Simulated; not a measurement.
# C3H5Br: rigid scan of one bond length

How does the energy of C3H5Br change as one bond is stretched? Aim: a rigid scan of one bond length, for C3H5Br, run from a script. SMILES: C=C(C)Br.

Program: the Python package of the program. Level of theory: r2SCAN/def2-SVP. These are calculated values, not measurements.

**1. The system**

Bond lengths: C1–C2 1.293 Å, C2–C3 1.476 Å, C2–Br4 1.852 Å, C1–H5 1.142 Å, C1–H6 1.102 Å, C3–H7 1.059 Å, C3–H8 1.148 Å, C3–H9 1.155 Å. Angles: C1–C2–C3 122.8°, C1–C2–Br4 122.6°, C3–C2–Br4 114.5°, C2–C1–H5 121.1°, C2–C1–H6 125.9°, H5–C1–H6 112.7°, C2–C3–H7 114.2°, C2–C3–H8 110.0°, C2–C3–H9 112.8°, H7–C3–H8 108.8°, H7–C3–H9 106.8°, H8–C3–H9 103.7°.

No structure file is read: the coordinates are typed or built in the script.

**2. Script**

scan_c3h5br.py

```python
"""Potential curve of C3H5Br along one bond."""

import dft as az
from ase import Atoms
import numpy as np


def main() -> None:
    atoms = Atoms(["C", "C", "C", "Br", "H", "H", "H", "H", "H"], positions=[
        (-0.2319, 1.2397, -0.4714),
        (-0.142, -0.0498, -0.4704),
        (0.2581, -0.823, 0.7212),
        (-0.3977, -1.0687, -1.9962),
        (-0.592, 1.8059, -1.3958),
        (-0.0866, 1.8983, 0.3998),
        (-0.4537, -1.5431, 1.0305),
        (1.2584, -1.3518, 0.528),
        (0.4759, -0.1537, 1.6373),
    ])
    mol = az.Crystal.molecule_from_ase(atoms)

    symbols = [site.symbol for site in mol.cartesian_sites]
    start = np.array([site.position_ang for site in mol.cartesian_sites])
    axis = (start[0] - start[1]) / np.linalg.norm(start[0] - start[1])
    moving = [0, 4, 5]
    lengths, energies = [1.138, 1.189, 1.241, 1.293, 1.344, 1.396, 1.448, 1.525], []
    for length in lengths:
        xyz = start.copy()
        xyz[moving] += (length - np.linalg.norm(start[0] - start[1])) * axis
        point = az.Crystal.molecule()
        for symbol, xyz in zip(symbols, xyz):
            point = point.atom(symbol, xyz.tolist())
        job = (
            point.calculation()
            .basis(gaussian="def2-SVP")
            .functional("r2scan")
        )
        summary = job.run(threads=1, pin="off").report
        energies.append(summary["free_energy_ev"])
        print(f"r = {length:6.3f} A  E = {energies[-1]:.5f} eV  <S^2> = {abs(summary['mean_field']['state']['spin_squared']):.3f}")

    # quartic fit about the minimum
    fit = np.polynomial.Polynomial.fit(lengths, np.array(energies) - min(energies), 4).convert()
    roots = [r.real for r in fit.deriv().roots() if abs(r.imag) < 1e-9 and fit.deriv(2)(r.real) > 0]
    r_e = min(roots, key=lambda r: abs(r - lengths[int(np.argmin(energies))]))
    print(f"minimum of the fit at {r_e:.4f} A, force constant {fit.deriv(2)(r_e):.2f} eV/A^2")


if __name__ == "__main__":
    main()
```

**3. The input behind the calls**

The package turns the script's settings into the engine's input (first run):

```yaml
crystal:
  periodic: [false, false, false]
  atoms:
    - { symbol: C, position_ang: [-0.22114575023612446, 1.0854441037762237, -0.47128037541975665] }
    - { symbol: C, position_ang: [-0.142, -0.0498, -0.4704] }
    - { symbol: C, position_ang: [0.2581, -0.823, 0.7212] }
    - { symbol: Br, position_ang: [-0.3977, -1.0687, -1.9962] }
    - { symbol: H, position_ang: [-0.5812457502361245, 1.6516441037762237, -1.3956803754197566] }
    - { symbol: H, position_ang: [-0.07584575023612447, 1.7440441037762238, 0.3999196245802433] }
    - { symbol: H, position_ang: [-0.4537, -1.5431, 1.0305] }
    - { symbol: H, position_ang: [1.2584, -1.3518, 0.528] }
    - { symbol: H, position_ang: [0.4759, -0.1537, 1.6373] }
basis:
  gaussian:
    orbitals: def2-SVP
hamiltonian:
  xc: r2scan
```

**4. Launch**

Run with:

```console
$ python scan_c3h5br.py
```

What it wrote:

```text
r =  1.138 A  E = -73223.27364 eV  <S^2> = 0.000
r =  1.189 A  E = -73224.16405 eV  <S^2> = 0.000
r =  1.241 A  E = -73224.71375 eV  <S^2> = 0.000
r =  1.293 A  E = -73224.98703 eV  <S^2> = 0.000
r =  1.344 A  E = -73225.05117 eV  <S^2> = 0.000
r =  1.396 A  E = -73224.96010 eV  <S^2> = 0.000
r =  1.448 A  E = -73224.75159 eV  <S^2> = 0.000
r =  1.525 A  E = -73224.29327 eV  <S^2> = 0.000
minimum of the fit at 1.3372 A, force constant 60.13 eV/A^2
```

It took 37 s on 1 thread of Arm Neoverse V2, shared host; peak memory 0.22 GiB.

**5. What changed from run to run**

The engine's inputs for some of the other runs:

Run 5, against run 1:

```diff
@@ -4 +4 @@
-    - { symbol: C, position_ang: [-0.22114575023612446, 1.0854441037762237, -0.47128037541975665] }
+    - { symbol: C, position_ang: [-0.23547266108730341, 1.2909452332822888, -0.47143974039029257] }
@@ -8,2 +8,2 @@
-    - { symbol: H, position_ang: [-0.5812457502361245, 1.6516441037762237, -1.3956803754197566] }
-    - { symbol: H, position_ang: [-0.07584575023612447, 1.7440441037762238, 0.3999196245802433] }
+    - { symbol: H, position_ang: [-0.5955726610873034, 1.8571452332822889, -1.3958397403902925] }
+    - { symbol: H, position_ang: [-0.09017266108730343, 1.949545233282289, 0.3997602596097074] }
```

Run 7, against run 1:

```diff
@@ -4 +4 @@
-    - { symbol: C, position_ang: [-0.22114575023612446, 1.0854441037762237, -0.47128037541975665] }
+    - { symbol: C, position_ang: [-0.24270566462382093, 1.3946933763338945, -0.47152019649192234] }
@@ -8,2 +8,2 @@
-    - { symbol: H, position_ang: [-0.5812457502361245, 1.6516441037762237, -1.3956803754197566] }
-    - { symbol: H, position_ang: [-0.07584575023612447, 1.7440441037762238, 0.3999196245802433] }
+    - { symbol: H, position_ang: [-0.6028056646238209, 1.9608933763338945, -1.3959201964919223] }
+    - { symbol: H, position_ang: [-0.09740566462382094, 2.0532933763338947, 0.39967980350807764] }
```

Run 8, against run 1:

```diff
@@ -4 +4 @@
-    - { symbol: C, position_ang: [-0.22114575023612446, 1.0854441037762237, -0.47128037541975665] }
+    - { symbol: C, position_ang: [-0.24806086916528103, 1.4715069053240255, -0.4715797649517829] }
@@ -8,2 +8,2 @@
-    - { symbol: H, position_ang: [-0.5812457502361245, 1.6516441037762237, -1.3956803754197566] }
-    - { symbol: H, position_ang: [-0.07584575023612447, 1.7440441037762238, 0.3999196245802433] }
+    - { symbol: H, position_ang: [-0.608160869165281, 2.0377069053240255, -1.3959797649517829] }
+    - { symbol: H, position_ang: [-0.10276086916528103, 2.1301069053240256, 0.3996202350482171] }
```

Lines on the test bed's own set-up are left out of the output.

**6. The runs side by side**

One row for each of the 8 runs:

```csv
run,distance (Å),energy from run 5 (eV),SCF cycles,CPU time (s)
1,1.14,1.7775,15,4.3
2,1.19,0.8871,16,4.3
3,1.24,0.3374,16,4.3
4,1.29,0.0641,18,4.7
5,1.34,0.0000,18,4.7
6,1.40,0.0911,18,4.7
7,1.45,0.2996,18,4.7
8,1.52,0.7579,18,4.6
```

**7. Outcome**

| quantity | value |
| --- | --- |
| bond length at the fit's minimum | 1.3372 Å |
| runs compared | 8 |
| range of energy | 1.778 eV |
| lowest point, distance (Å) | 1.34 |

The lowest point, at 1.34, lies inside the range. The ends stand 1.78 and 0.758 eV above it. The distance scanned is the script's pair 1, 0. Reading the output:
- The rest of the molecule is held rigid at a force-field or estimated start geometry, and the basis set is modest; single-reference methods fail as a bond breaks.
- The orbitals are restricted, so S² is zero by construction.
- Toward dissociation an unrestricted state lies under the restricted one, by 1 to 2 eV or more.
